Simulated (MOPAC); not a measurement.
# KAgCl2 at PM7: moving one setting at a time

Aim: start from a run with usual settings and see what each changed setting does to the results.

Program: MOPAC 23.2.5. Level of theory: PM7, atoms fixed, no spin polarisation. These are calculated values, not measurements.

### Step 1. The starting structure

The structure is trigonal, space group R-3m (No. 166). The conventional cell has a = 4.196 Å, b = 4.196 Å, c = 20.015 Å, α = 90.00°, β = 90.00°, γ = 120.00°. K (site symmetry -3m) is surrounded by 6 Cl at 3.08 Å. Ag (site symmetry -3m) is surrounded by 6 Cl at 2.82 Å. Around Cl (site symmetry 3m) lie 3 Ag at 2.82 Å and 3 K at 3.08 Å.

Structure file:

```xyz
4
Lattice="2.0982 1.2114 6.6717 -2.0982 1.2114 6.6717 0.0000 -2.4228 6.6717" Properties=species:S:1:pos:R:3 pbc="T T T"
K     2.0982    1.2114    6.6717
Ag    0.0000    0.0000   10.0075
Cl    0.0000    0.0000    4.7705
Cl    0.0000    0.0000   15.2446
```

The structure type (ordered alloy on rocksalt lattice) is imposed and need not be the compound's stable one.

### Step 2. The reference run

The gap of PM6 and PM7 is a difference of Hartree-Fock-like orbital energies, with no screening; it often comes out too large, and it hangs on the parameters.

Input file run.mop:

```
PM7 1SCF GRADIENTS AUX(PRECISION=6) THREADS=1
crystal as a cluster of 3x3x1 conventional cells

K 2.098242 1 1.211420 1 6.671687 1
Ag 0.000000 1 -0.000000 1 10.007531 1
Cl 0.000000 1 -0.000000 1 4.770491 1
Cl 0.000000 1 -0.000000 1 15.244570 1
K -0.000000 1 4.845681 1 6.671687 1
Ag -2.098242 1 3.634261 1 10.007531 1
Cl -2.098242 1 3.634261 1 4.770491 1
Cl -2.098242 1 3.634261 1 15.244570 1
K -2.098242 1 8.479942 1 6.671687 1
Ag 8.392966 1 7.268522 1 10.007531 1
Cl 8.392966 1 7.268522 1 4.770491 1
Cl 8.392966 1 7.268522 1 15.244570 1
K 6.294725 1 1.211420 1 6.671687 1
Ag 4.196483 1 -0.000000 1 10.007531 1
Cl 4.196483 1 -0.000000 1 4.770491 1
Cl 4.196483 1 -0.000000 1 15.244570 1
K 4.196483 1 4.845681 1 6.671687 1
Ag 2.098242 1 3.634261 1 10.007531 1
Cl 2.098242 1 3.634261 1 4.770491 1
Cl 2.098242 1 3.634261 1 15.244570 1
K 4.196483 1 2.422841 1 13.343374 1
Ag 2.098242 1 1.211420 1 16.679218 1
Cl 2.098242 1 1.211420 1 11.442178 1
Cl 2.098242 1 1.211420 1 1.901196 1
K 2.098242 1 8.479942 1 6.671687 1
Ag 0.000000 1 7.268522 1 10.007531 1
Cl 0.000000 1 7.268522 1 4.770491 1
Cl 0.000000 1 7.268522 1 15.244570 1
K 2.098242 1 6.057102 1 13.343374 1
Ag -0.000000 1 4.845681 1 16.679218 1
Cl -0.000000 1 4.845681 1 11.442178 1
Cl -0.000000 1 4.845681 1 1.901196 1
K 2.098242 1 3.634261 1 0.000000 1
Ag 0.000000 1 2.422841 1 3.335844 1
Cl -0.000000 1 2.422841 1 18.113865 1
Cl 0.000000 1 2.422841 1 8.572883 1
K 0.000000 1 9.691363 1 13.343374 1
Ag -2.098242 1 8.479942 1 16.679218 1
Cl -2.098242 1 8.479942 1 11.442178 1
Cl -2.098242 1 8.479942 1 1.901196 1
K 0.000000 1 7.268522 1 0.000000 1
Ag -2.098242 1 6.057102 1 3.335844 1
Cl -2.098242 1 6.057102 1 18.113865 1
Cl -2.098242 1 6.057102 1 8.572883 1
K -2.098242 1 10.902783 1 0.000000 1
Ag -4.196483 1 9.691363 1 3.335844 1
Cl -4.196483 1 9.691363 1 18.113865 1
Cl -4.196483 1 9.691363 1 8.572883 1
K 10.491208 1 1.211420 1 6.671687 1
Ag 8.392966 1 -0.000000 1 10.007531 1
Cl 8.392966 1 -0.000000 1 4.770491 1
Cl 8.392966 1 -0.000000 1 15.244570 1
K 8.392966 1 4.845681 1 6.671687 1
Ag 6.294725 1 3.634261 1 10.007531 1
Cl 6.294725 1 3.634261 1 4.770491 1
Cl 6.294725 1 3.634261 1 15.244570 1
K 8.392966 1 2.422841 1 13.343374 1
Ag 6.294725 1 1.211420 1 16.679218 1
Cl 6.294725 1 1.211420 1 11.442178 1
Cl 6.294725 1 1.211420 1 1.901196 1
K 6.294725 1 8.479942 1 6.671687 1
Ag 4.196483 1 7.268522 1 10.007531 1
Cl 4.196483 1 7.268522 1 4.770491 1
Cl 4.196483 1 7.268522 1 15.244570 1
K 6.294725 1 6.057102 1 13.343374 1
Ag 4.196483 1 4.845681 1 16.679218 1
Cl 4.196483 1 4.845681 1 11.442178 1
Cl 4.196483 1 4.845681 1 1.901196 1
K 6.294725 1 3.634261 1 0.000000 1
Ag 4.196483 1 2.422841 1 3.335844 1
Cl 4.196483 1 2.422841 1 18.113865 1
Cl 4.196483 1 2.422841 1 8.572883 1
K 4.196483 1 9.691363 1 13.343374 1
Ag 2.098242 1 8.479942 1 16.679218 1
Cl 2.098242 1 8.479942 1 11.442178 1
Cl 2.098242 1 8.479942 1 1.901196 1
K 4.196483 1 7.268522 1 0.000000 1
Ag 2.098242 1 6.057102 1 3.335844 1
Cl 2.098242 1 6.057102 1 18.113865 1
Cl 2.098242 1 6.057102 1 8.572883 1
K 2.098242 1 10.902783 1 0.000000 1
Ag -0.000000 1 9.691363 1 3.335844 1
Cl -0.000000 1 9.691363 1 18.113865 1
Cl -0.000000 1 9.691363 1 8.572883 1
K 0.000000 1 2.422841 1 13.343374 1
Ag 10.491208 1 1.211420 1 16.679218 1
Cl 10.491208 1 1.211420 1 11.442178 1
Cl 10.491208 1 1.211420 1 1.901196 1
K -2.098242 1 6.057102 1 13.343374 1
Ag 8.392966 1 4.845681 1 16.679218 1
Cl 8.392966 1 4.845681 1 11.442178 1
Cl 8.392966 1 4.845681 1 1.901196 1
K 10.491208 1 3.634261 1 0.000000 1
Ag 8.392966 1 2.422841 1 3.335844 1
Cl 8.392966 1 2.422841 1 18.113865 1
Cl 8.392966 1 2.422841 1 8.572883 1
K -4.196483 1 9.691363 1 13.343374 1
Ag 6.294725 1 8.479942 1 16.679218 1
Cl 6.294725 1 8.479942 1 11.442178 1
Cl 6.294725 1 8.479942 1 1.901196 1
K 8.392966 1 7.268522 1 0.000000 1
Ag 6.294725 1 6.057102 1 3.335844 1
Cl 6.294725 1 6.057102 1 18.113865 1
Cl 6.294725 1 6.057102 1 8.572883 1
K 6.294725 1 10.902783 1 0.000000 1
Ag 4.196483 1 9.691363 1 3.335844 1
Cl 4.196483 1 9.691363 1 18.113865 1
Cl 4.196483 1 9.691363 1 8.572883 1
Tv 12.589450 1 0.000000 1 0.000000 1
Tv -6.294725 1 10.902783 1 0.000000 1
Tv 0.000000 1 -0.000000 1 20.015061 1
```

Started as:

```console
$ mopac run.mop
```

What it wrote:

```text
be used
 *  1SCF       - DO 1 SCF AND THEN STOP
 *  THREADS=1  - MULTI-THREADING NOT USED
 *  T=         - A TIME OF 172800.0 SECONDS REQUESTED
 *  DUMP=N     - RESTART FILE WRITTEN EVERY 7200.0 SECONDS REQUESTED
 *  AUX        - OUTPUT AUXILIARY INFORMATION
 *  GRADIENTS  - ALL GRADIENTS TO BE PRINTED
 *******************************************************************************
PM7 1SCF GRADIENTS AUX(PRECISION=6) THREADS=1
 crystal as a cluster of 3x3x1 conventional cells

   ATOM   CHEMICAL          X               Y               Z
  NUMBER   SYMBOL      (ANGSTROMS)     (ANGSTROMS)     (ANGSTROMS)

     1       K          2.09824200  *   1.21142000  *   6.67168700  *
     2      Ag          0.00000000  *  -0.00000000  *  10.00753100  *
     3      Cl          0.00000000  *  -0.00000000  *   4.77049100  *
[... 107 lines of this table left out ...]
   111      Tv          0.00000000  *  -0.00000000  *  20.01506100  *

                   THE SYSTEM IS A SOLID

                UNIT CELL TRANSLATION VECTORS

              X                Y              Z
    T1 =    12.5894500      0.0000000      0.0000000
    T2 =    -6.2947250     10.9027830      0.0000000
    T3 =     0.0000000     -0.0000000     20.0150610

          CARTESIAN COORDINATES

    NO.       ATOM           X           Y           Z

     1         K          2.0982      1.2114      6.6717
     2        Ag          0.0000     -0.0000     10.0075
     3        Cl          0.0000     -0.0000      4.7705
[... 104 lines of this table left out ...]
   108        Cl          4.1965      9.6914      8.5729

 General Reference for PM7:
 "Optimization of Parameters for Semiempirical Methods VI: More Modifications to the
 NDDO Approximations and Re-optimization of Parameters", J. J. P. Stewart, J. Mol. Mod., 1:32, 19 (2013)

           Empirical Formula: K27 Ag27 Cl54  =   108 atoms

      RHF CALCULATION, NO. OF DOUBLY OCCUPIED LEVELS = 351

                   THE SYSTEM IS A SOLID

                UNIT CELL TRANSLATION VECTORS

              X                Y              Z
    T1 =    12.5894500      0.0000000      0.0000000
    T2 =    -6.2947250     10.9027830      0.0000000
    T3 =     0.0000000     -0.0000000     20.0150610

 -------------------------------------------------------------------------------
 PM7 1SCF GRADIENTS AUX(PRECISION=6) THREADS=1
 crystal as a cluster of 3x3x1 conventional cells

     1SCF WAS SPECIFIED, SO BFGS WAS NOT USED
     SCF FIELD WAS ACHIEVED

                              PM7 CALCULATION
                                                       MOPAC v23.2.5 Linux

          FINAL HEAT OF FORMATION =      -2583.85877 KCAL/MOL =  -10810.86509 KJ/MOL
          H.o.F. per unit cell    =        -95.69847 KCAL, for 27 unit cells, unit cell = K1 Ag1 Cl2

          GRADIENT NORM           =        202.97723          =       19.53149 PER ATOM
          IONIZATION POTENTIAL    =         10.233038 EV
          HOMO LUMO ENERGIES (EV) =        -10.233 -3.377
          NO. OF FILLED LEVELS    =        351
          MOLECULAR WEIGHT        =       5882.5521         POINT GROUP:  C1

          VOLUME OF UNIT CELL     =       2747.268 CUBIC ANGSTROMS

          DENSITY                 =          3.556 GRAMS/CC
                              A   =         12.589 ANGSTROMS
                              B   =         12.589 ANGSTROMS
                              C   =         20.015 ANGSTROMS
                            ALPHA =         90.000 DEGREES
                            BETA  =         90.000 DEGREES
                            GAMMA =        120.000 DEGREES

           Pressure required to constrain translation vectors
           Tv( 109)  Pressure:  -2.95 GPa
           Tv( 110)  Pressure:  -2.95 GPa
           Tv( 111)  Pressure:  -0.53 GPa

           Stress tensor in GPa using Voigt notation (xx, yy, zz, yz, xz, xy):
                2.951     2.951     4.120    -0.039     0.032     0.000

          SCF CALCULATIONS        =          1

          WALL-CLOCK TIME         =     24.441 SECONDS
          COMPUTATION TIME        =     24.441 SECONDS

          LARGEST ATOMIC GRADIENTS

          Atom     Label                     Cartesian Gradients           Cartesian Coordinates       |Gradient|
                                           X          Y          Z        X          Y          Z

[... 6 lines left out ...]
       FINAL  POINT  AND  DERIVATIVES
[... 106 lines left out ...]
    105         35 Cl    CARTESIAN Z    18.113865     18.343355  KCAL/ANGSTROM
    106         36 Cl    CARTESIAN X     0.000000      0.004456  KCAL/ANGSTROM
    107         36 Cl    CARTESIAN Y     2.422841      0.003467  KCAL/ANGSTROM
    108         36 Cl    CARTESIAN Z     8.572883    -18.341265  KCAL/ANGSTROM
    109         37  K    CARTESIAN X     0.000000      0.005240  KCAL/ANGSTROM
    110         37  K    CARTESIAN Y     9.691363      0.004224  KCAL/ANGSTROM
    111         37  K    CARTESIAN Z    13.343374      0.003809  KCAL/ANGSTROM
    112         38 Ag    CARTESIAN X    -2.098242      0.001132  KCAL/ANGSTROM
    113         38 Ag    CARTESIAN Y     8.479942      0.001016  KCAL/ANGSTROM
    114         38 Ag    CARTESIAN Z    16.679218      0.000382  KCAL/ANGSTROM
    115         39 Cl    CARTESIAN X    -2.098242     -0.004031  KCAL/ANGSTROM
    116         39 Cl    CARTESIAN Y     8.479942     -0.002896  KCAL/ANGSTROM
    117         39 Cl    CARTESIAN Z    11.442178     18.340882  KCAL/ANGSTROM
    118         40 Cl    CARTESIAN X    -2.098242      0.000470  KCAL/ANGSTROM
    119         40 Cl    CARTESIAN Y     8.479942      0.000470  KCAL/ANGSTROM
    120         40 Cl    CARTESIAN Z     1.901196    -18.344917  KCAL/ANGSTROM
    121         41  K    CARTESIAN X     0.000000      0.004626  KCAL/ANGSTROM
    122         41  K    CARTESIAN Y     7.268522      0.003762  KCAL/ANGSTROM
    123         41  K    CARTESIAN Z     0.000000      0.004016  KCAL/ANGSTROM
    124         42 Ag    CARTESIAN X    -2.098242      0.003559  KCAL/ANGSTROM
    125         42 Ag    CARTESIAN Y     6.057102      0.002723  KCAL/ANGSTROM
    126         42 Ag    CARTESIAN Z     3.335844      0.002701  KCAL/ANGSTROM
    127         43 Cl    CARTESIAN X    -2.098242     -0.000929  KCAL/ANGSTROM
    128         43 Cl    CARTESIAN Y     6.057102     -0.000644  KCAL/ANGSTROM
    129         43 Cl    CARTESIAN Z    18.113865     18.343363  KCAL/ANGSTROM
    130         44 Cl    CARTESIAN X    -2.098242      0.004670  KCAL/ANGSTROM
    131         44 Cl    CARTESIAN Y     6.057102      0.003726  KCAL/ANGSTROM
    132         44 Cl    CARTESIAN Z     8.572883    -18.341277  KCAL/ANGSTROM
    133         45  K    CARTESIAN X    -2.098242      0.005161  KCAL/ANGSTROM
    134         45  K    CARTESIAN Y    10.902783      0.004110  KCAL/ANGSTROM
    135         45  K    CARTESIAN Z     0.000000      0.004068  KCAL/ANGSTROM
    136         46 Ag    CARTESIAN X    -4.196483      0.004031  KCAL/ANGSTROM
    137         46 Ag    CARTESIAN Y     9.691363      0.003270  KCAL/ANGSTROM
    138         46 Ag    CARTESIAN Z     3.335844      0.002768  KCAL/ANGSTROM
    139         47 Cl    CARTESIAN X    -4.196483     -0.000742  KCAL/ANGSTROM
    140         47 Cl    CARTESIAN Y     9.691363     -0.000322  KCAL/ANGSTROM
    141         
[...]
0     6.057102000    13.343374000
  66   Ag        4.196483000     4.845681000    16.679218000
  67   Cl        4.196483000     4.845681000    11.442178000
[... 40 lines of this table left out ...]
 108   Cl        4.196483000     9.691363000     8.572883000

           Empirical Formula: K27 Ag27 Cl54  =   108 atoms

                  EIGENVALUES
 -26.22965 -26.22965 -26.04840 -25.46084 -25.46084 -25.46084 -25.46084 -25.46084
 -25.46084 -25.45941 -25.45941 -25.45941 -25.45941 -25.45941 -25.45941 -25.42985
 -25.42985 -25.42985 -25.42985 -25.42985 -25.42985 -25.19835 -25.19556 -25.19556
[... 101 lines of this table left out ...]
  78.92936  78.92936  79.34212  79.34212  81.09513

              NET ATOMIC CHARGES AND DIPOLE CONTRIBUTIONS

  ATOM NO.   TYPE          CHARGE      No. of ELECS.   s-Pop       p-Pop       d-Pop
    1          K           0.780234        0.2198     0.00004     0.21972
    2         Ag           0.574278       10.4257     0.42142     0.02123     9.98308
    3         Cl          -0.677256        7.6773     1.98366     5.68541     0.00818
[... 104 lines of this table left out ...]
  108         Cl          -0.677256        7.6773     1.98366     5.68542     0.00818

          ATOMIC ORBITAL ELECTRON POPULATIONS

     Atom    s        px        py        pz      x^2-y^2     xz        z^2       yz        xy
    1  K   0.00004   0.06876   0.06876   0.08219
    2 Ag   0.42142   0.00767   0.00767   0.00589   1.99687   1.99663   1.99608   1.99663   1.99687
    3 Cl   1.98366   1.89438   1.89438   1.89666   0.00177   0.00151   0.00161   0.00151   0.00177
[... 104 lines of this table left out ...]
  108 Cl   1.98366   1.89438   1.89438   1.89666   0.00177   0.00151   0.00161   0.00151   0.00177

 **********************
 *                    *
 * JOB ENDED NORMALLY *
 *                    *
 **********************

 TOTAL JOB TIME:            24.62 SECONDS

 == MOPAC DONE ==
```

Run time: 25 s. Hardware: 1 thread of Arm Neoverse V2, shared host; peak memory 0.19 GiB.

Gap 6.86 eV. The 108 atoms of the cluster fold only a few k-points onto the zone centre, so gap and energy may not be converged in the cluster's size.

### Step 3. Change: method = MNDOD

Changes to run.mop since step 2:

```diff
@@ -1,2 +1,2 @@
-PM7 1SCF GRADIENTS AUX(PRECISION=6) THREADS=1
+MNDOD 1SCF GRADIENTS AUX(PRECISION=6) THREADS=1
 crystal as a cluster of 3x3x1 conventional cells
```

Started as:

```console
$ mopac run.mop
```

What it wrote:

```text
[... start of the log left out ...]
   101         K          8.3930      7.2685      0.0000
   102        Ag          6.2947      6.0571      3.3358
   103        Cl          6.2947      6.0571     18.1139
   104        Cl          6.2947      6.0571      8.5729
   105         K          6.2947     10.9028      0.0000
   106        Ag          4.1965      9.6914      3.3358
   107        Cl          4.1965      9.6914     18.1139
   108        Cl          4.1965      9.6914      8.5729

 Cl: (MNDO/d): W.THIEL AND A.A.VOITYUK, J. PHYS. CHEM., 100, 616 (1996)
 DATA ARE NOT AVAILABLE FOR ELEMENT NO. 19
 DATA ARE NOT AVAILABLE FOR ELEMENT NO. 47

          SOME ELEMENTS HAVE BEEN SPECIFIED FOR WHICH
          NO PARAMETERS ARE AVAILABLE.  CALCULATION STOPPED.

          Parameters for some elements are missing

           Empirical Formula: K27 Ag27 Cl54  =   108 atoms

 ******************************************************************************
 *                                                                            *
 *     Error and normal termination messages reported in this calculation     *
 *                                                                            *
 * Parameters for some elements are missing                                   *
 * JOB ENDED NORMALLY                                                         *
 *                                                                            *
 ******************************************************************************

 TOTAL JOB TIME:             0.00 SECONDS

 == MOPAC DONE ==
```

Run time: 0.04 s. Hardware: 1 thread of Arm Neoverse V2, shared host; peak memory 0.015 GiB.

The program refused the job: «Parameters for some elements are missing».

### Step 4. Change: CUTOFP = 10

Changes to run.mop since step 3:

```diff
@@ -1,2 +1,2 @@
-MNDOD 1SCF GRADIENTS AUX(PRECISION=6) THREADS=1
+PM7 1SCF CUTOFP=10 GRADIENTS AUX(PRECISION=6) THREADS=1
 crystal as a cluster of 3x3x1 conventional cells
```

Started as:

```console
$ mopac run.mop
```

What it wrote:

```text
be used
 *  1SCF       - DO 1 SCF AND THEN STOP
 *  THREADS=1  - MULTI-THREADING NOT USED
 *  T=         - A TIME OF 172800.0 SECONDS REQUESTED
 *  DUMP=N     - RESTART FILE WRITTEN EVERY 7200.0 SECONDS REQUESTED
 *  CUTOFP=    - CUTOFF FOR POLYMER ELECTROSTATICS = 10.00A
 *  AUX        - OUTPUT AUXILIARY INFORMATION
 *  GRADIENTS  - ALL GRADIENTS TO BE PRINTED
 *******************************************************************************
PM7 1SCF CUTOFP=10 GRADIENTS AUX(PRECISION=6) THREADS=1
 crystal as a cluster of 3x3x1 conventional cells

   ATOM   CHEMICAL          X               Y               Z
  NUMBER   SYMBOL      (ANGSTROMS)     (ANGSTROMS)     (ANGSTROMS)

     1       K          2.09824200  *   1.21142000  *   6.67168700  *
     2      Ag          0.00000000  *  -0.00000000  *  10.00753100  *
     3      Cl          0.00000000  *  -0.00000000  *   4.77049100  *
[... 107 lines of this table left out ...]
   111      Tv          0.00000000  *  -0.00000000  *  20.01506100  *

                   THE SYSTEM IS A SOLID

                UNIT CELL TRANSLATION VECTORS

              X                Y              Z
    T1 =    12.5894500      0.0000000      0.0000000
    T2 =    -6.2947250     10.9027830      0.0000000
    T3 =     0.0000000     -0.0000000     20.0150610

          CARTESIAN COORDINATES

    NO.       ATOM           X           Y           Z

     1         K          2.0982      1.2114      6.6717
     2        Ag          0.0000     -0.0000     10.0075
     3        Cl          0.0000     -0.0000      4.7705
[... 104 lines of this table left out ...]
   108        Cl          4.1965      9.6914      8.5729

 General Reference for PM7:
 "Optimization of Parameters for Semiempirical Methods VI: More Modifications to the
 NDDO Approximations and Re-optimization of Parameters", J. J. P. Stewart, J. Mol. Mod., 1:32, 19 (2013)

           Empirical Formula: K27 Ag27 Cl54  =   108 atoms

      RHF CALCULATION, NO. OF DOUBLY OCCUPIED LEVELS = 351

                   THE SYSTEM IS A SOLID

                UNIT CELL TRANSLATION VECTORS

              X                Y              Z
    T1 =    12.5894500      0.0000000      0.0000000
    T2 =    -6.2947250     10.9027830      0.0000000
    T3 =     0.0000000     -0.0000000     20.0150610

 -------------------------------------------------------------------------------
 PM7 1SCF CUTOFP=10 GRADIENTS AUX(PRECISION=6) THREADS=1
 crystal as a cluster of 3x3x1 conventional cells

     1SCF WAS SPECIFIED, SO BFGS WAS NOT USED
     SCF FIELD WAS ACHIEVED

                              PM7 CALCULATION
                                                       MOPAC v23.2.5 Linux

          FINAL HEAT OF FORMATION =      -2622.35913 KCAL/MOL =  -10971.95062 KJ/MOL
          H.o.F. per unit cell    =        -97.12441 KCAL, for 27 unit cells, unit cell = K1 Ag1 Cl2

[... 4 lines left out ...]
          MOLECULAR WEIGHT        =       5882.5521         POINT GROUP:  C1
[... 35 lines left out ...]
       FINAL  POINT  AND  DERIVATIVES
[... 145 lines left out ...]
  67   Cl        4.196483000     4.845681000    11.442178000
[... 40 lines of this table left out ...]
 108   Cl        4.196483000     9.691363000     8.572883000

           Empirical Formula: K27 Ag27 Cl54  =   108 atoms

                  EIGENVALUES
 -26.28681 -26.28681 -26.10799 -25.51423 -25.51423 -25.51423 -25.51423 -25.51423
 -25.51423 -25.51302 -25.51302 -25.51302 -25.51302 -25.51302 -25.51302 -25.48386
 -25.48386 -25.48386 -25.48386 -25.48386 -25.48386 -25.24970 -25.24806 -25.24806
[... 101 lines of this table left out ...]
  78.87674  78.87674  79.28391  79.28391  81.03479

              NET ATOMIC CHARGES AND DIPOLE CONTRIBUTIONS

  ATOM NO.   TYPE          CHARGE      No. of ELECS.   s-Pop       p-Pop       d-Pop
    1          K           0.788900        0.2111     0.00004     0.21106
    2         Ag           0.567674       10.4323     0.42779     0.02131     9.98323
    3         Cl          -0.678287        7.6783     1.98371     5.68640     0.00818
[... 104 lines of this table left out ...]
  108         Cl          -0.678287        7.6783     1.98371     5.68640     0.00818

          ATOMIC ORBITAL ELECTRON POPULATIONS

     Atom    s        px        py        pz      x^2-y^2     xz        z^2       yz        xy
    1  K   0.00004   0.06599   0.06599   0.07907
    2 Ag   0.42779   0.00770   0.00770   0.00590   1.99689   1.99667   1.99611   1.99667   1.99689
    3 Cl   1.98371   1.89468   1.89468   1.89703   0.00177   0.00151   0.00161   0.00151   0.00177
[... 104 lines of this table left out ...]
  108 Cl   1.98371   1.89468   1.89468   1.89703   0.00177   0.00151   0.00161   0.00151   0.00177

 **********************
 *                    *
 * JOB ENDED NORMALLY *
 *                    *
 **********************

 TOTAL JOB TIME:            15.56 SECONDS

 == MOPAC DONE ==
```

Wall time 16 s (1 thread of Arm Neoverse V2, shared host); peak memory 0.18 GiB.

Against the reference run the gap moves by +0.01 eV and the energy by -15.5 meV/atom.

[end of part 1 of 2]
